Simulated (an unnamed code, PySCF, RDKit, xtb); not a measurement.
# CH5AlCaO: a search for the lowest isomer, part 3 of 3

Given the formula CH5AlCaO and nothing else, which arrangement of the atoms is the most stable in the gas at 298.15 K, and what are its properties?

xtb, the unnamed code and PySCF; isolated molecules.

**13. Density, orbitals and dipole (PBE0/def2-TZVPD)**

input.yaml reads:

```yaml
crystal:
  periodic: [false, false, false]
  atoms:
    - {symbol: C, position_ang: [0.562068, 0.279211, -0.995878]}
    - {symbol: Al, position_ang: [0.033818, 2.107487, -0.530984]}
    - {symbol: Ca, position_ang: [-0.721384, 3.204918, 2.953658]}
    - {symbol: O, position_ang: [-0.257582, 2.598073, 1.069384]}
    - {symbol: H, position_ang: [-0.160575, -0.170168, -1.699293]}
    - {symbol: H, position_ang: [1.536461, 0.271753, -1.515059]}
    - {symbol: H, position_ang: [0.639549, -0.387119, -0.122289]}
    - {symbol: H, position_ang: [-0.112340, 3.191905, -1.697381]}
    - {symbol: H, position_ang: [-2.129980, 3.166978, 4.438027]}
basis:
  gaussian:
    orbitals: def2-TZVPD
hamiltonian:
  xc: pbe0
output:
  forces: true
  orbitals: {seedname: orbitals}
```

Started as:

```sh
dft run input.yaml --threads 2 --pin off --max-ram 4350MiB --events-out events.jsonl --progress --plain --runs-dir runs
```

Output (excerpt; [...] marks lines left out):

```text
Warning: RAYON_NUM_THREADS=2 ignored (pool sized by the plan → 2); use --threads N
Functional definition: PBE0
  name "PBE0"
[...]
1306 factors; their error is unknown
[...]
mean field -28192.68525581 eV, -1036.0620734628 hartree, gradient 2.8e-5 eV, S^2 0.000000; 0 other end points of the search recorded, 0 dependent functions left out
[...]
reference -28192.68530882 eV, -1036.0620754105 hartree; 26, 26 occupied and 175, 175 virtual orbitals, 1306 factors
[...]
Atom 4 at    -0.160575    -0.170168    -1.699293 Å, force     0.173653     0.105071     0.171547 eV/Å
Atom 5 at     1.536461     0.271753    -1.515059 Å, force    -0.232865    -0.001301     0.128111 eV/Å
Atom 6 at     0.639549    -0.387119    -0.122289 Å, force    -0.017942     0.166217    -0.227227 eV/Å
Atom 7 at    -0.112340     3.191905    -1.697381 Å, force     0.003061    -0.024564     0.027179 eV/Å
Atom 8 at    -2.129980     3.166978     4.438027 Å, force    -0.015423    -0.005002     0.009386 eV/Å
Dipole moment:     0.684948     0.286597     0.173747 e Å
```

It took 5.4 s on 2 threads of Arm Neoverse V2, shared host.

**14. Frequencies after a tight-binding relaxation (GFN2-xTB)**

start.xyz reads:

```xyz
9
c339ar
C      0.562068     0.279211    -0.995878
Al     0.033818     2.107487    -0.530984
Ca    -0.721384     3.204918     2.953658
O     -0.257582     2.598073     1.069384
H     -0.160575    -0.170168    -1.699293
H      1.536461     0.271753    -1.515059
H      0.639549    -0.387119    -0.122289
H     -0.112340     3.191905    -1.697381
H     -2.129980     3.166978     4.438027
```

Started as:

```sh
xtb start.xyz --gfn 2 --ohess tight
```

Output (excerpt; [...] marks lines left out):

```text
[...]
         ::                     SUMMARY                     ::
         :::::::::::::::::::::::::::::::::::::::::::::::::::::
         :: total energy             -10.372681195572 Eh    ::
         :: gradient norm              0.000333268628 Eh/a0 ::
         :: HOMO-LUMO gap              3.434465370269 eV    ::
         ::.................................................::
         :: SCC energy               -10.462506096580 Eh    ::
         :: -> isotropic ES            0.120241382786 Eh    ::
         :: -> anisotropic ES          0.010023034899 Eh    ::
         :: -> anisotropic XC         -0.003896876274 Eh    ::
         :: -> dispersion             -0.004229314045 Eh    ::
         :: repulsion energy           0.089824901008 Eh    ::
         :: add. restraining           0.000000000000 Eh    ::
         :: total charge               0.000000000000 e     ::
         :::::::::::::::::::::::::::::::::::::::::::::::::::::
[...]
          | TOTAL ENERGY              -10.372681195570 Eh   |
          | TOTAL ENTHALPY            -10.317105336567 Eh   |
          | TOTAL FREE ENERGY         -10.359244905594 Eh   |
          | GRADIENT NORM               0.000333154483 Eh/α |
[...]
```

**15. Electronic excitations (TD-B3LYP/def2-SVPD)**

An in-house driver calls PySCF's response routines at TD-B3LYP/def2-SVPD; it has no typed input.

Output:

```text
coarse grid: 9320 points
cycle   1  E = -1035.9100050079  dE = -8.722e-03  |g| = 1.123e+00  |ddm| = 4.418e+00
cycle   2  E = -1032.4821072425  dE =  3.428e+00  |g| = 3.120e+00  |ddm| = 4.288e+00
cycle   3  E = -1036.1235682658  dE = -3.641e+00  |g| = 4.679e-01  |ddm| = 3.975e+00
cycle   4  E = -1036.1742330056  dE = -5.066e-02  |g| = 2.468e-01  |ddm| = 9.117e-01
cycle   5  E = -1036.1901485098  dE = -1.592e-02  |g| = 6.104e-02  |ddm| = 4.847e-01
cycle   6  E = -1036.1912471384  dE = -1.099e-03  |g| = 9.179e-03  |ddm| = 2.138e-01
cycle   7  E = -1036.1912729968  dE = -2.586e-05  |g| = 1.669e-03  |ddm| = 4.378e-02
cycle   8  E = -1036.1912737626  dE = -7.659e-07  |g| = 4.089e-04  |ddm| = 6.968e-03
final grid: 74240 points
cycle   9  E = -1036.2415156404  dE = -1.555e-05  |g| = 4.070e-03  |ddm| = 5.584e-02
cycle  10  E = -1036.2415075238  dE =  8.117e-06  |g| = 7.350e-03  |ddm| = 9.605e-03
cycle  11  E = -1036.2415192359  dE = -1.171e-05  |g| = 1.266e-03  |ddm| = 6.790e-03
cycle  12  E = -1036.2415195832  dE = -3.473e-07  |g| = 1.080e-04  |ddm| = 1.466e-03
cycle  13  E = -1036.2415195861  dE = -2.963e-09  |g| = 2.512e-05  |ddm| = 3.896e-04
cycle  14  E = -1036.2415195863  dE = -1.760e-10  |g| = 6.338e-06  |ddm| = 7.443e-05
converged SCF energy = -1036.2415195863

Static polarisability (au): isotropic 84.385, principal 71.768 79.762 101.625

Singlet excitations
state   eV       nm        f      main configurations
  1   3.3450    370.7   0.04959   H->L 0.98
  2   4.3263    286.6   0.01236   H-1->L 0.52, H->L+1 0.40
  3   4.3568    284.6   0.05945   H-1->L 0.44, H->L+1 0.43, H->L+5 0.09
  4   4.4118    281.0   0.04969   H->L+2 0.62, H->L+4 0.25, H->L+3 0.08
  5   4.7248    262.4   0.11645   H->L+4 0.64, H->L+2 0.27
  6   4.8036    258.1   0.09863   H->L+5 0.79, H->L+1 0.13
  7   5.0688    244.6   0.00820   H->L+3 0.69, H-2->L 0.17
  8   5.1166    242.3   0.04734   H-2->L 0.82, H->L+3 0.14

Triplet excitations (Tamm-Dancoff, eV): 2.7306 4.1061 4.1545
```

The roots found:

```
excited state  energy (eV)  strength
            1        3.345    0.0496
            2        4.326    0.0124
            3        4.357    0.0595
            4        4.412    0.0497
            5        4.725    0.1164
            6        4.804    0.0986
            7        5.069    0.0082
            8        5.117    0.0473
```

**16. NMR shieldings (GIAO PBE0/pcSseg-1)**

An in-house driver calls PySCF's response routines at GIAO PBE0/pcSseg-1; it has no typed input.

Output:

```text
coarse grid: 9320 points
cycle   1  E = -1035.6400991110  dE = -4.763e-02  |g| = 1.104e+00  |ddm| = 3.151e+00
cycle   2  E = -1034.1598996461  dE =  1.480e+00  |g| = 2.661e+00  |ddm| = 2.563e+00
cycle   3  E = -1035.8727478177  dE = -1.713e+00  |g| = 2.765e-01  |ddm| = 2.176e+00
cycle   4  E = -1035.8869053382  dE = -1.416e-02  |g| = 1.610e-01  |ddm| = 3.353e-01
cycle   5  E = -1035.8932641645  dE = -6.359e-03  |g| = 1.889e-02  |ddm| = 1.233e-01
cycle   6  E = -1035.8933667333  dE = -1.026e-04  |g| = 4.947e-03  |ddm| = 2.438e-02
cycle   7  E = -1035.8933718859  dE = -5.153e-06  |g| = 7.032e-04  |ddm| = 4.076e-03
final grid: 74240 points
cycle   8  E = -1035.9118877116  dE = -4.373e-06  |g| = 9.732e-03  |ddm| = 1.205e-02
cycle   9  E = -1035.9118392231  dE =  4.849e-05  |g| = 1.864e-02  |ddm| = 1.651e-02
cycle  10  E = -1035.9119055074  dE = -6.628e-05  |g| = 1.672e-03  |ddm| = 1.124e-02
cycle  11  E = -1035.9119061198  dE = -6.124e-07  |g| = 2.156e-04  |ddm| = 1.270e-03
cycle  12  E = -1035.9119061309  dE = -1.102e-08  |g| = 2.802e-05  |ddm| = 1.829e-04
cycle  13  E = -1035.9119061310  dE = -1.587e-10  |g| = 8.713e-06  |ddm| = 3.311e-05
converged SCF energy = -1035.9119061310

GIAO shielding tensors (ppm)
atom      isotropic    diamagn.    paramagn.     s11        s22        s33       span
  0 C      191.694     252.697     -61.003    182.211    189.706    203.165     20.954
  1 Al     372.762     794.257    -421.495    324.627    368.054    425.605    100.979
  2 Ca    1010.263    1418.595    -408.332    809.852    844.753   1376.185    566.333
  3 O       47.836     396.572    -348.736   -144.043      1.211    286.341    430.385
  4 H       31.759      30.626       1.133     28.097     28.681     38.500     10.403
  5 H       31.820      29.764       2.056     28.166     28.752     38.541     10.375
  6 H       31.922      32.005      -0.083     27.647     29.418     38.702     11.055
  7 H       26.764      27.520      -0.756     23.326     24.787     32.179      8.854
  8 H       25.990      26.119      -0.129     22.616     23.006     32.348      9.732
```

Isotropic shieldings, averaged over atoms that the bond graph makes equivalent (absolute, not shifts):

```
     atoms  shielding (ppm)
        C1            191.7
       Al2            372.8
       Ca3           1010.3
        O4             47.8
H5, H6, H7            31.83
        H8            26.76
        H9            25.99
```

**17. The cation at the same geometry (PBE0/def2-TZVPD)**

input.yaml reads:

```yaml
crystal:
  periodic: [false, false, false]
  atoms:
    - symbol: C
      position_ang: [0.562068, 0.279211, -0.995878]
    - symbol: Al
      position_ang: [0.033818, 2.107487, -0.530984]
    - symbol: Ca
      position_ang: [-0.721384, 3.204918, 2.953658]
    - symbol: O
      position_ang: [-0.257582, 2.598073, 1.069384]
    - symbol: H
      position_ang: [-0.160575, -0.170168, -1.699293]
    - symbol: H
      position_ang: [1.536461, 0.271753, -1.515059]
    - symbol: H
      position_ang: [0.639549, -0.387119, -0.122289]
    - symbol: H
      position_ang: [-0.112340, 3.191905, -1.697381]
    - symbol: H
      position_ang: [-2.129980, 3.166978, 4.438027]
basis:
  gaussian:
    orbitals: def2-TZVPD
total_charge: 1
magnetization:
  spin_polarized: true
  initial_magnetization: 1
hamiltonian:
  xc: pbe0
```

Started as:

```sh
dft run input.yaml --threads 2 --pin off --max-ram 4350MiB --events-out events.jsonl --progress --plain --runs-dir runs
```

Output (excerpt; [...] marks lines left out):

```text
Warning: RAYON_NUM_THREADS=2 ignored (pool sized by the plan → 2); use --threads N
Functional definition: PBE0
  name "PBE0"
[...]
1306 factors; their error is unknown
[...]
mean field -28184.59235795 eV, -1035.7646649517 hartree, gradient 2.2e-5 eV, S^2 0.760517; 3 other end points of the search recorded, 0 dependent functions left out
reference -28184.59240998 eV, -1035.7646668640 hartree; 26, 25 occupied and 175, 176 virtual orbitals, 1306 factors
Total energy: -28184.59240998 eV, -1035.7646668640 hartree
```

Wall time 18 s (2 threads of Arm Neoverse V2, shared host); peak memory 0.69 GiB.

Difference from the parent: 8.09 eV.

**18. The anion at the same geometry (PBE0/def2-TZVPD)**

input.yaml reads:

```yaml
crystal:
  periodic: [false, false, false]
  atoms:
    - {symbol: C, position_ang: [0.562068, 0.279211, -0.995878]}
    - {symbol: Al, position_ang: [0.033818, 2.107487, -0.530984]}
    - {symbol: Ca, position_ang: [-0.721384, 3.204918, 2.953658]}
    - {symbol: O, position_ang: [-0.257582, 2.598073, 1.069384]}
    - {symbol: H, position_ang: [-0.160575, -0.170168, -1.699293]}
    - {symbol: H, position_ang: [1.536461, 0.271753, -1.515059]}
    - {symbol: H, position_ang: [0.639549, -0.387119, -0.122289]}
    - {symbol: H, position_ang: [-0.112340, 3.191905, -1.697381]}
    - {symbol: H, position_ang: [-2.129980, 3.166978, 4.438027]}
basis:
  gaussian:
    orbitals: def2-TZVPD
total_charge: -1
magnetization:
  spin_polarized: true
  initial_magnetization: 1
hamiltonian:
  xc: {name: PBE0}
scf:
  lower_state_search: "off"
```

Started as:

```sh
dft run input.yaml --threads 2 --pin off --max-ram 4350MiB --events-out events.jsonl --progress --plain --runs-dir runs
```

Output (excerpt; [...] marks lines left out):

```text
Warning: RAYON_NUM_THREADS=2 ignored (pool sized by the plan → 2); use --threads N
Functional definition: PBE0
  name "PBE0"
[...]
1306 factors; their error is unknown
[...]
mean field -28193.17161336 eV, -1036.0799467728 hartree, gradient 5.3e-6 eV, S^2 0.750648; 0 other end points of the search recorded, 0 dependent functions left out
reference -28193.17166256 eV, -1036.0799485809 hartree; 27, 26 occupied and 174, 175 virtual orbitals, 1306 factors
Total energy: -28193.17166256 eV, -1036.0799485809 hartree
Checks for a lower state left out: stability, starts, cluster_reference, orbital_swaps, neighbouring_geometries, increment
```

Run time: 5.1 s. Hardware: 2 threads of Arm Neoverse V2, shared host; peak memory 0.59 GiB.

Parent less the species with the added electron: 0.49 eV.

**19. The triplet at the same geometry (PBE0/def2-TZVPD)**

Edit input.yaml of step 18 so:

```diff
@@ -15,9 +15,6 @@
     orbitals: def2-TZVPD
-total_charge: -1
 magnetization:
   spin_polarized: true
-  initial_magnetization: 1
+  initial_magnetization: 2
 hamiltonian:
   xc: {name: PBE0}
-scf:
-  lower_state_search: "off"
```

Started as:

```sh
dft run input.yaml --threads 2 --pin off --max-ram 4350MiB --events-out events.jsonl --progress --plain --runs-dir runs
```

Output (excerpt; [...] marks lines left out):

```text
Warning: RAYON_NUM_THREADS=2 ignored (pool sized by the plan → 2); use --threads N
Functional definition: PBE0
  name "PBE0"
[...]
1306 factors; their error is unknown
[...]
mean field -28189.47069386 eV, -1035.9439404900 hartree, gradient 2.0e-5 eV, S^2 2.000980; 4 other end points of the search recorded, 0 dependent functions left out
reference -28189.47074655 eV, -1035.9439424263 hartree; 27, 25 occupied and 174, 176 virtual orbitals, 1306 factors
Total energy: -28189.47074655 eV, -1035.9439424263 hartree
```

Run time: 9.9 s. Hardware: 2 threads of Arm Neoverse V2, shared host; peak memory 0.67 GiB.

It lies 3.21 eV above the singlet.

**20. Summary of results**

The summary covers parts 1 to 3.

| quantity | value |
| --- | --- |
| lowest structure found | [CH3][AlH][O][CaH], singlet, C1 |
| next finalist | [H]1[AlH]2[CH2][Ca]1[OH]2 ‡, singlet, 23.5 kcal/mol higher in G |
| share at equilibrium, among the finalists | 100.0 % |
| funnel | 80 starts, 42 minima at GFN2-xTB, 15 screening runs, 3 rescued, 3 relaxed, 2 ranked |
| harmonic wavenumbers, lowest and highest (PBE0-D3(BJ)/def2-SVP) | 50 and 3154 cm⁻¹ |
| rotational constants, same geometry | 0.5435, 0.04223, 0.03972 cm⁻¹ |
| dipole moment (PBE0/def2-TZVPD) | 3.66 D |
| HOMO energy (PBE0/def2-TZVPD) | -6.00 eV |
| LUMO energy (PBE0/def2-TZVPD) | -1.56 eV |
| HOMO–LUMO gap (PBE0/def2-TZVPD) | 4.44 eV |
| lowest excitation (TD-B3LYP/def2-SVPD) | 3.35 eV (f = 0.050) |
| strongest of the states computed, same level | 4.72 eV (f = 0.116) |
| lowest triplet excitation, same level, Tamm-Dancoff | 2.73 eV |
| vertical ionisation energy | 8.09 eV |
| vertical electron affinity | 0.49 eV |
| vertical triplet less singlet | +3.21 eV |

What this shows: The search ends on `[CH3][AlH][O][CaH]`. The margin of 23.5 kcal/mol over the next finalist is beyond the usual error of the last level; it says nothing of structures that weren't ranked. PBE0-D3(BJ)/def2-SVP, HF/def2-TZVP and MP2/def2-TZVP already put its bonding pattern lowest among the structures in one piece. Lowest found is not proven lowest: the search is finite, and each finalist counts with one conformer. Patterns outside the rules of the enumeration were met only by chance. Bonds to the alkali or alkaline-earth atom are largely ionic, and its place along soft bends is ill-defined.

‡ marks the bonded skeleton alone, with all bonds drawn single: no Lewis structure was assigned that passes a check against the bond lengths.
